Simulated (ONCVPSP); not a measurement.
# Gallium: generating and testing an ONCV potential

Aim: build the potential from the settings below, then test how well it stands in for the atom: other configurations, scattering, ghost states and the plane-wave cutoff that it needs.

Program: ONCVPSP 4.0.1.1 (patched build). Reference atom: PBEsol, scalar-relativistic, spherical and spin-unpolarised. All values are calculated.

## Step 1: Settings

The settings as typed:

```json
{"element": "gallium (Ga, Z = 31)", "type": "optimised norm-conserving Vanderbilt (ONCV)", "frozen core": "[Ne]", "valence charge": "21", "reference configuration": "3s2 3p6 3d10 4s2 4p1", "partial waves": "3s+4s: rc 1.05 bohr, ncon 4, nbas 7, qcut 11.2 1/bohr, 2 projectors; 3p+4p: rc 1.20 bohr, ncon 5, nbas 9, qcut 13.5 1/bohr, 2 projectors; 3d: rc 1.05 bohr, ncon 4, nbas 9, qcut 14.2 1/bohr, local", "local potential": "the d channel", "core correction": "Teter function fitted to the true core (icmod 2), fcfact 0.7"}
```

The nodes and maxima of the atom's own shells, from an earlier all-electron run, set the scale for the radii.

All-electron outer shells of the reference configuration (PBEsol, scalar-relativistic, ld1.x):

```json
{"shell": "2s", "level (eV)": "-1261.21", "outermost node (bohr)": "0.07", "outermost maximum (bohr)": "0.18"}
{"shell": "2p", "level (eV)": "-1098.23", "outermost node (bohr)": "–", "outermost maximum (bohr)": "0.15"}
{"shell": "3s", "level (eV)": "-147.78", "outermost node (bohr)": "0.27", "outermost maximum (bohr)": "0.56"}
{"shell": "3p", "level (eV)": "-98.68", "outermost node (bohr)": "0.24", "outermost maximum (bohr)": "0.56"}
{"shell": "3d", "level (eV)": "-19.16", "outermost node (bohr)": "–", "outermost maximum (bohr)": "0.53"}
{"shell": "4s", "level (eV)": "-8.96", "outermost node (bohr)": "0.81", "outermost maximum (bohr)": "1.90"}
{"shell": "4p", "level (eV)": "-2.57", "outermost node (bohr)": "0.87", "outermost maximum (bohr)": "2.53"}
```

## Step 2: The generation run

The input, Ga.dat:

```
# ATOM AND REFERENCE CONFIGURATION
# atsym  z   nc   nv     iexc    psfile
  Ga 31.00    3    5  -116133      upf
#
#   n    l    f
    1    0    2.00
    2    0    2.00
    2    1    6.00
    3    0    2.00
    3    1    6.00
    3    2   10.00
    4    0    2.00
    4    1    1.00
#
# PSEUDOPOTENTIAL AND OPTIMIZATION
# lmax
    2
#
#   l,   rc,      ep,       ncon, nbas, qcut
    0    1.05    0.00    4    7   11.20
    1    1.20    0.00    5    9   13.50
    2    1.05    0.00    4    9   14.20
#
# LOCAL POTENTIAL
# lloc, lpopt,  rc(5),   dvloc0
    2    5    1.05    0.00
#
# VANDERBILT-KLEINMAN-BYLANDER PROJECTORs
# l, nproj, debl
    0    2    3.50
    1    2    3.00
    2    0    3.80
#
# MODEL CORE CHARGE
# icmod, fcfact, rcfact
    2    0.70    1.15
#
# LOG DERIVATIVE ANALYSIS
# epsh1, epsh2, depsh
   -7.00    5.00    0.04
#
# OUTPUT GRID
# rlmax, drl
    6.00    0.01
#
# TEST CONFIGURATIONS
# ncnf
    4
# nvcnf
#   n    l    f
    5
    3    0    2.00
    3    1    6.00
    3    2   10.00
    4    0    2.00
    4    1    0.00
#
    5
    3    0    2.00
    3    1    6.00
    3    2   10.00
    4    0    1.00
    4    1    0.00
#
    5
    3    0    2.00
    3    1    6.00
    3    2   10.00
    4    0    0.00
    4    1    0.00
#
    5
    3    0    2.00
    3    1    6.00
    3    2   10.00
    4    0    0.00
    4    1    3.00
#
```

Command:

```bash
oncvpsp.x < Ga.dat > Ga.out
```

Output in Ga.out (without the consistency checks and plot data):

```text
ONCVPSP  (Optimized Norm-Conservinng Vanderbilt PSeudopotential)
scalar-relativistic version 4.0.1.1, modified

#   n    l    f        energy (Ha)
    1    0    2.00    -3.7561965E+02
    2    0    2.00    -4.6348649E+01
    2    1    6.00    -4.0359209E+01
    3    0    2.00    -5.4307204E+00
    3    1    6.00    -3.6264969E+00
    3    2   10.00    -7.0419174E-01
    4    0    2.00    -3.2937413E-01
    4    1    1.00    -9.4479440E-02

Reference configufation results
  iterations    32
  all-electron total energy (Ha)   -1.94245904D+03

Begin loop to  construct optimized pseudo wave functions
and semi-local pseudopoentials for all angular momenta

Calculating optimized projector #   1

 for l=   0

    Fraction of norm inside rc  0.932675
    Optimizing pswf for qcut=  11.20 a_B^-1,  ecut=  62.69 Ha
    Residual kinetic energy error=  1.38D-05 Ha

    Energy error per electron        Cutoff
         Ha          eV             Ha
         0.01000     0.27211       35.67
         0.00100     0.02721       47.48
         0.00010     0.00272       55.98
         0.00001     0.00027       70.07

Calculating optimized projector #   2

 for l=   0

    Fraction of norm inside rc  0.039771
    Optimizing pswf for qcut=  11.20 a_B^-1,  ecut=  62.69 Ha
    Residual kinetic energy error=  1.18D-05 Ha

    Energy error per electron        Cutoff
         Ha          eV             Ha
         0.01000     0.27211       15.02
         0.00100     0.02721       42.05
         0.00010     0.00272       53.73
         0.00001     0.00027       64.36

Calculating optimized projector #   1

 for l=   1

    Fraction of norm inside rc  0.951891
    Optimizing pswf for qcut=  13.51 a_B^-1,  ecut=  91.24 Ha
    Residual kinetic energy error=  1.16D-08 Ha

    Energy error per electron        Cutoff
         Ha          eV             Ha
         0.01000     0.27211       43.80
         0.00100     0.02721       55.48
         0.00010     0.00272       65.17
         0.00001     0.00027       73.41

Calculating optimized projector #   2

 for l=   1

    Fraction of norm inside rc  0.022188
    Optimizing pswf for qcut=  13.51 a_B^-1,  ecut=  91.24 Ha
    Residual kinetic energy error=  7.51D-10 Ha

    Energy error per electron        Cutoff
         Ha          eV             Ha
         0.01000     0.27211       26.86
         0.00100     0.02721       40.66
         0.00010     0.00272       52.46
         0.00001     0.00027       63.00

Calculating optimized projector #   1

 for l=   2

    Fraction of norm inside rc  0.769344
    Optimizing pswf for qcut=  14.19 a_B^-1,  ecut= 100.63 Ha
    Residual kinetic energy error=  2.54D-05 Ha

    Energy error per electron        Cutoff
         Ha          eV             Ha
         0.01000     0.27211       73.76
         0.00100     0.02721       85.57
         0.00010     0.00272       94.43
         0.00001     0.00027      160.88

Construct Vanderbilt / Kleinmman-Bylander projectors

B matrix Hermiticity error, ll=   0
   1   2    7.6824E-04

  Orthonormal projector coefficients  1.8626E+01 -1.5239E+01

B matrix Hermiticity error, ll=   1
   1   2    3.1439E-04

  Orthonormal projector coefficients  1.0334E+01 -4.0926E+00

Model core correction analysis
  based on d2Exc/dn_idn_j

d2excae - all-electron derivatives

   -4.425383D-02   -4.147870D-02   -3.241820D-02   -2.260987D-03
   -8.957859D-04
   -4.147883D-02   -4.022427D-02   -3.200092D-02   -2.684388D-03
   -1.029348D-03
   -3.241849D-02   -3.200109D-02   -3.043060D-02   -6.147932D-03
   -2.484510D-03
   -2.260935D-03   -2.684272D-03   -6.147153D-03   -3.283828D-02
   -2.472083D-02
   -8.957929D-04   -1.029343D-03   -2.484224D-03   -2.471605D-02
   -2.958694D-02

d2excps - pseudofunction derivatives with no core correction

   -5.130241D-02   -4.345670D-02   -3.504437D-02   -2.945969D-03
   -1.042465D-03
   -4.345767D-02   -4.169638D-02   -3.543922D-02   -2.874846D-03
   -1.105527D-03
   -3.504471D-02   -3.543934D-02   -3.240471D-02   -6.189965D-03
   -2.548814D-03
   -2.946199D-03   -2.874734D-03   -6.189187D-03   -3.288580D-02
   -2.472869D-02
   -1.042509D-03   -1.105524D-03   -2.548530D-03   -2.472391D-02
   -2.958957D-02

rms 2nd derivative error    2.020814E-03

amplitude prefactor, scale prefactor
   12.9765    1.1579

d2excps - pseudofunction derivatives with core correction

   -4.036981D-02   -3.946145D-02   -3.371759D-02   -2.157698D-03
   -8.943347D-04
   -3.946144D-02   -3.943505D-02   -3.452246D-02   -2.587988D-03
   -1.022459D-03
   -3.371767D-02   -3.452255D-02   -3.200915D-02   -6.093102D-03
   -2.514425D-03
   -2.157633D-03   -2.587866D-03   -6.092324D-03   -3.282911D-02
   -2.471814D-02
   -8.943361D-04   -1.022453D-03   -2.514140D-03   -2.471336D-02
   -2.958655D-02

rms 2nd derivative error    1.303528E-03

Pseudoatom total energy -255.911065

Diagnostic tests using Vanderbilt-Kleinman-Bylander pseudopotentials
  1 or more projectors used as specified by nproj input data

   l    rcore       rmatch      e in        delta e   norm test  slope test

   0   1.0511546   1.0830699  -5.4307204   0.0000403   0.9993932   0.9993845
   0   1.0511546   1.0830699  -0.3293741   0.0000140   1.0000860   1.0000722

   1   1.2062023   1.2428252  -3.6264969  -0.0000054   1.0003184   1.0003149
   1   1.2062023   1.2428252  -0.0944794   0.0000061   1.0000648   1.0000571

   2   1.0511546   1.0830699  -0.7041917  -0.0000091   0.9999967   1.0000196

 Testing for bound ghosts
   n   l    E NL Schr. Eq   E Basis Diag.   E Cutoff

       0                       -7.472067    171.85  WARNING - GHOST(-)
   1   0       -5.430680       -5.430658    171.85
   2   0       -0.329360       -0.099962    171.85

   2   1       -3.626502       -3.626495    272.80
   3   1       -0.094473        0.153525    272.80

 Testing for highly-localized positive-energy ghosts
       l    <radius>/rc     E Basis Diag.   E Cutoff

Test configuration 0

   n   l     f        eae           eps        diff
   1   0  2.0000 -375.61965393
   2   0  2.0000  -46.34864928
   2   1  6.0000  -40.35920948
   3   0  2.0000   -5.43072042   -5.43068011    4.03D-05
   3   1  6.0000   -3.62649692   -3.62650228   -5.36D-06
   3   2 10.0000   -0.70419174   -0.70420084   -9.10D-06
   4   0  2.0000   -0.32937413   -0.32936009    1.40D-05
   4   1  1.0000   -0.09447944   -0.09447332    6.12D-06

    Total energies and differences
      AE_ref= -1.94245904D+03  AE_tst= -1.94245904D+03  dif=  0.00D+00
      PS_ref= -2.55911065D+02  PS_tst= -2.55911065D+02  dif= -1.36D-12
      PSP excitation error=  1.36D-12

Test configuration 1

   n   l     f        eae           eps        diff
   1   0  2.0000 -375.92733777
   2   0  2.0000  -46.65355864
   2   1  6.0000  -40.66447422
   3   0  2.0000   -5.73608184   -5.73596758    1.14D-04
   3   1  6.0000   -3.93199529   -3.93193269    6.26D-05
   3   2 10.0000   -1.00907077   -1.00914007   -6.93D-05
   4   0  2.0000   -0.60131681   -0.60128858    2.82D-05

    Total energies and differences
      AE_ref= -1.94245904D+03  AE_tst= -1.94225032D+03  dif=  2.09D-01
      PS_ref= -2.55911065D+02  PS_tst= -2.55702321D+02  dif=  2.09D-01
      PSP excitation error= -1.63D-05

Test configuration 2

   n   l     f        eae           eps        diff
   1   0  2.0000 -376.37605627
   2   0  2.0000  -47.09223196
   2   1  6.0000  -41.10399110
   3   0  2.0000   -6.17882276   -6.17949213   -6.69D-04
   3   1  6.0000   -4.37474556   -4.37502266   -2.77D-04
   3   2 10.0000   -1.44746884   -1.44805512   -5.86D-04
   4   0  1.0000   -0.95668758   -0.95663965    4.79D-05

    Total energies and differences
      AE_ref= -1.94245904D+03  AE_tst= -1.94147356D+03  dif=  9.85D-01
      PS_ref= -2.55911065D+02  PS_tst= -2.54925521D+02  dif=  9.86D-01
      PSP excitation error= -6.21D-05

Test configuration 3

psatom: WARNING lschvkbb convergence error n,l,iter=   3   1   4
ea(ii),et,emin,emax -1.028571E-01 -1.131428E-01 -1.131428E-01 -1.131428E-01
run_config: WARNING for fully non-local PS atom, stg. 1
 WARNING no output for configuration 4

Test configuration 4

   n   l     f        eae           eps        diff
   1   0  2.0000 -375.75606837
   2   0  2.0000  -46.47847986
   2   1  6.0000  -40.48924072
   3   0  2.0000   -5.56664160   -5.56767494   -1.03D-03
   3   1  6.0000   -3.76227330   -3.76278334   -5.10D-04
   3   2 10.0000   -0.83584372   -0.83636510   -5.21D-04
   4   1  3.0000   -0.14787032   -0.14785983    1.05D-05

    Total energies and differences
      AE_ref= -1.94245904D+03  AE_tst= -1.94196695D+03  dif=  4.92D-01
      PS_ref= -2.55911065D+02  PS_tst= -2.55418928D+02  dif=  4.92D-01
      PSP excitation error= -4.13D-05
```

Run time: 3.7 s. Hardware: 1 thread of Neoverse-V2, shared host.

All-electron and pseudo partial waves u(r) = r·R(r), from the program's wave files:

```
r (bohr)    3p AE   3p PS
   0.060  -0.4734  0.0409
   0.120  -0.6914  0.1576
   0.180  -0.4478  0.3330
   0.240   0.0015  0.5425
   0.300   0.4595  0.7590
   0.360   0.8319  0.9568
   0.420   1.0898  1.1158
   0.480   1.2401  1.2241
   0.540   1.3029  1.2784
   0.600   1.3013  1.2828
   0.660   1.2549  1.2454
   0.720   1.1808  1.1779
   0.780   1.0909  1.0913
   0.840   0.9940  0.9953
   0.900   0.8961  0.8970
   0.960   0.8010  0.8013
   1.020   0.7111  0.7111
   1.080   0.6279  0.6278
   1.140   0.5519  0.5518
   1.200   0.4833  0.4832
   1.260   0.4219  0.4218
   1.320   0.3673  0.3672
   1.380   0.3191  0.3190
   1.440   0.2766  0.2765
   1.500   0.2394  0.2393
   1.560   0.2069  0.2069
```

Densities times 4π (e/bohr³); a dash where the program caps the true core:

```
r (bohr)  pseudo valence  true core  model core
   0.060           23.52          –        1205
   0.180           48.89       1171       619.2
   0.300            91.9      156.4         148
   0.420           114.2       15.9       11.74
   0.540           95.52      1.496     0.03867
   0.660           60.07     0.1365     0.01835
   0.780           32.56    0.01247    0.000626
   0.900           17.24   0.001146   0.0001748
   1.020           9.498  0.0001064   0.0001282
   1.140           5.475  1.017e-05           0
   1.260           3.323  1.006e-06           0
   1.380            2.14      1e-07           0
   1.500           1.462          0           0
```

## Step 3: Transferability, from the output's test configurations

1 test gave no usable energy difference (3s2 3p6 3d10 4s0 4p0).

The tests as a table, with energies relative to 3s2 3p6 3d10 4s2 4p1.

| valence configuration | charge | ΔE all-electron (eV) | error AE − PS (meV) |
| --- | --- | --- | --- |
| 3s2 3p6 3d10 4s2 4p0 | +1 | 5.680 | -0.4 |
| 3s2 3p6 3d10 4s1 4p0 | +2 | 26.816 | -1.7 |
| 3s2 3p6 3d10 4s0 4p3 | 0 | 13.391 | -1.1 |

## Step 4: Does it scatter like the atom?

Taken from the files of the generation run. The phase is arctan(r·R′/R) of the radial function R, unwrapped, with energies in Ha. A pole is an energy at which the radial function vanishes at the test radius. The pseudo phase is shifted by a multiple of π to meet the all-electron one at the reference energy. Levels narrower than the energy grid can be missing from the poles. The last column is the largest difference on the grid between −0.5 and +0.5 Ha.

| channel | radius (bohr) | reference (Ha) | poles AE | poles PS | window around the reference with phases within 0.05 rad (Ha) | largest difference near zero (rad) |
| --- | --- | --- | --- | --- | --- | --- |
| s | 1.06 | -0.33 | -4.32 | -4.30 | -6.3 to 2.9 | 0.001 |
| p | 1.22 | -0.09 | -3.05 | -3.05 | the whole range | 0.000 |
| d | 1.06 | -0.70 | 0.70 | 0.84 | -1.7 to 1.7 | 0.015 |

Phases (rad) along the scan:

```
E (Ha)    d AE    d PS    s AE    s PS
 -6.96   1.218   1.233   0.247   0.537
 -6.32   1.191   1.208  -0.637  -0.589
 -5.68   1.156   1.175  -1.193  -1.192
 -5.04   1.110   1.134  -1.432  -1.431
 -4.40   1.047   1.076  -1.559  -1.557
 -3.76   0.953   0.989  -1.641  -1.639
 -3.12   0.798   0.845  -1.704  -1.702
 -2.48   0.506   0.568  -1.758  -1.756
 -1.84  -0.071  -0.014  -1.810  -1.808
 -1.20  -0.785  -0.774  -1.863  -1.862
 -0.56  -1.214  -1.213  -1.923  -1.923
  0.08  -1.437  -1.428  -1.994  -1.994
  0.72  -1.575  -1.552  -2.085  -2.083
  1.36  -1.677  -1.638  -2.208  -2.202
  2.00  -1.767  -1.707  -2.383  -2.367
  2.64  -1.858  -1.767  -2.639  -2.602
  3.28  -1.965  -1.827  -2.996  -2.924
  3.92  -2.106  -1.891  -3.401  -3.299
  4.56  -2.313  -1.966  -3.749  -3.642
```

## Step 5: Plane-wave cutoff and ghosts

From the same output: the cutoffs (Ha) at which the residual kinetic energy of the hardest occupied pseudo-wave falls to 1 and 0.1 mHa per electron are 86 Ha and 94 Ha.

The program's own ghost test: GHOST(-) flagged for s at -203.3 eV; no localised positive-energy state flagged.

Cutoff (Ha) at which the first wave of each channel reaches a given error (Ha per electron):

```
  error     s     p      d
1.0e-02  35.7  43.8   73.8
3.2e-03  42.0  49.7   79.7
1.0e-03  47.5  55.5   85.6
3.2e-04  51.7  60.5   90.2
1.0e-04  56.0  65.2   94.4
3.2e-05  59.5  69.6  100.8
1.0e-05  70.1  73.4  160.9
```

## Step 6: Results

```
                                                quantity                                                 value
  cutoffs for 1 and 0.1 mHa per electron, occupied waves                                       86 Ha and 94 Ha
                                            bound ghosts                                       s at -203.33 eV
                                          GHOST(+) flags                                    none at low energy
                            largest test error (AE − PS)  -1.7 meV, for 3s2 3p6 3d10 4s1 4p0 (1 test unsolved)
largest phase difference near zero energy, channels read                                             0.015 rad
 rms error of d²Exc/dn², without and with the model core                                     2.02 and 1.30 mHa
```

It has a bound ghost (s), a state that the atom doesn't have, and that rules the file out. The worst unpolarised test, 3s2 3p6 3d10 4s1 4p0, is off by 1.7 meV on 26.8 eV; by total energies transferability rates as very good where solved. Atomic tests can pass in spite of a ghost, since they solve only for the levels asked. Of the tests 1 gave no usable energy difference, which is a warning in itself. By its cutoff, 86 Ha for the looser tolerance, it is very hard. At the looser tolerance the 3d wave is the slowest; 3p needs 55 Ha. Near zero energy the phases of the channels with partial waves agree within 0.015 rad. These are tests on the free atom; a crystal test is still owed.
